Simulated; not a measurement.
# LuAs: one candidate of a structure search, part 2 of 2

The task: take a trial cell of LuAs to zero force and stress.

DFT PBE, scalar-relativistic, plane waves, PAW.

### Step 4. Full relaxation

The end of the coarse run is made exact in the group found at a tolerance of 0.06 Å and reduced to its primitive cell.

input.yaml

```yaml
crystal:
  lattice:
    - [3.2664634518, 0.0, 0.0]
    - [-1.6332317259, 2.8288403298, 0.0]
    - [0.0, 0.0, 5.6183038802]
  atoms:
    - { symbol: Lu, position: [0.0, 0.0, 0.5] }
    - { symbol: As, position: [0.0, 0.0, 0.0] }
basis:
  ecutwfc: 420
kpoints:
  mp_grid: { grid: [18, 18, 10] }
hamiltonian:
  xc: pbe
scf:
  occupations: { method: gaussian, width: 0.1 }
output:
  forces: true
  stress: true
  eigenvalues: true
relax:
  adjacent_minimum: "off"
  f_tol: 0.01
  max_steps: 80
  cell: { stress_tol: 0.05 }
```

The run is started by

```console
dft run input.yaml --threads 1 --pin off --max-ram 2048MiB --backend cpu --events-out ev --progress --plain --runs-dir out
```

The program printed, shortened:

```text
Warning: RAYON_NUM_THREADS=1 ignored (pool sized by the plan → 1); use --threads N
[...]
Pseudopotentials: kind: paw
Pseudopotential: Lu, paw, valence charge 25, recommended cutoff 420 eV (normal), Lu.paw
Pseudopotential: As, paw, valence charge 15, recommended cutoff 420 eV (normal), As.paw
Functional definition: PBE
[...]
Crystal: 2 atoms, lattice volume = 51.915 Å³
Basis set: ecut = 420 eV, 1051 PW (Γ), exchange–correlation on 48×48×80 points (8 copies of the dense FFT grid, shifted against one another)
Bands: 24, of which v1, the nominal top of the filled ones, is band 20 counted from 1 (19 counted from 0)
Symmetry: 24 space group operations
Space group: P6/mmm (ITA 191), of the structure as read, at distance tolerance 3.7e-5 Å
k-points: 222 of 3240
[...]
SCF iter   1: F=—  HF=-19588.331081 eV  |F-HF|=—  |Δ(HF+E_count)|=         —  Δρ=5.01e-3  dr2=4.77e-2  ethr=1.77e-3  ⟨swp⟩=5.1  Hψ=25027  notcnv=0
[...]
  atom   1  Lu    -0.00000000     0.00000000     0.00000000
  atom   2  As    -0.00000000     0.00000000     0.00000000
[...]
--- Stress (GPa, compression-positive) ---
       -0.016740      -0.000000       0.000000
       -0.000000      -0.016740      -0.000000
        0.000000       0.000000      -0.045598
  P = ⅓ Tr σ = -0.0264 GPa (-0.264 kbar)
--- Band table (eV; the first three rows and the last of 222) ---
[... band rows left out ...]
[...]
--- Relaxed structure (3 steps of the walk, 3 accepted, 1 SCFs on fresh bases) ---
  F+E_penalty+E_count = -19588.32189488 eV   max|allowed force component| = 1.089e-31 eV/Å   (the final SCF, on the basis selected at the relaxed cell)
  cell:  # Å, volume = 52.2318 Å³
    - [3.2852899787495833, -2.8106270216926994e-34, -1.6863762130156194e-34]
    - [-1.6426449893747916, 2.8451445803955777, 2.060225307182247e-34]
    - [-4.350840363373074e-34, 2.417133535207263e-34, 5.588006798495581]
  atoms:
    - { symbol: Lu, position: [-3.2526513316138e-34, -4.432419078652595e-38, 0.5] }
    - { symbol: As, position: [3.2526513316138e-34, 4.4324190786531365e-38, 0.0] }
```

It took 35 s on 1 thread of AMD EPYC 9R14 (Zen 4), shared host; peak memory 0.59 GiB.

Step by step:

```
step  E - E(step 1) (eV/cell)  largest force component (eV/Å)  pressure (GPa)  volume (Å³)
   1                   0.0000                          0.0000           -0.04        51.91
   2                  -0.0017                          0.0000            0.18        52.07
   3                  -0.0018                          0.0000           -0.03        52.23
   4                  -0.0019                          0.0000           -0.03        52.23
```

Step 1 is the start. Step 4 repeats the geometry before it on a plane-wave basis chosen anew for that cell, so its energy need not be comparable with the rows above.

|  | before | after | change |
| --- | --- | --- | --- |
| a (Å) | 3.266 | 3.285 | +0.6 % |
| b (Å) | 3.266 | 3.285 | +0.6 % |
| c (Å) | 5.618 | 5.588 | -0.5 % |
| volume (Å³/atom) | 25.96 | 26.12 | +0.6 % |
| shortest distance (Å) | 2.809 | 2.794 | -0.5 % |
| space group (0.01 Å) | P6/mmm | P6/mmm | same |

Forces and stress were held to the start's 24 operations: a distortion of lower symmetry was not tested.

### Step 5. Summary of results

This closing draws on all 2 parts. Changes of volume or cell count from the first structure of part 1.

| quantity | value |
| --- | --- |
| symmetry at the end (tolerance 0.05 Å) | space group P6/mmm (No. 191) |
| conventional cell | a = 3.285 Å, b = 3.285 Å, c = 5.588 Å, α = 90.00°, β = 90.00°, γ = 120.00° |
| volume | 26.12 Å³/atom |
| energy over the elements | +0.12 eV/atom |
| gap on the mesh | none (metal) |

**Reading.** The symmetry goes from space group P6mm (No. 183) to space group P6/mmm (No. 191), and the volume per atom grows by 0.8 % from the first guess. The formation energy is positive, so the separate elements lie lower. No finished test with a distortion of lower symmetry is shown, so the end may be a saddle point. The runs treat Lu without spin-orbit coupling.
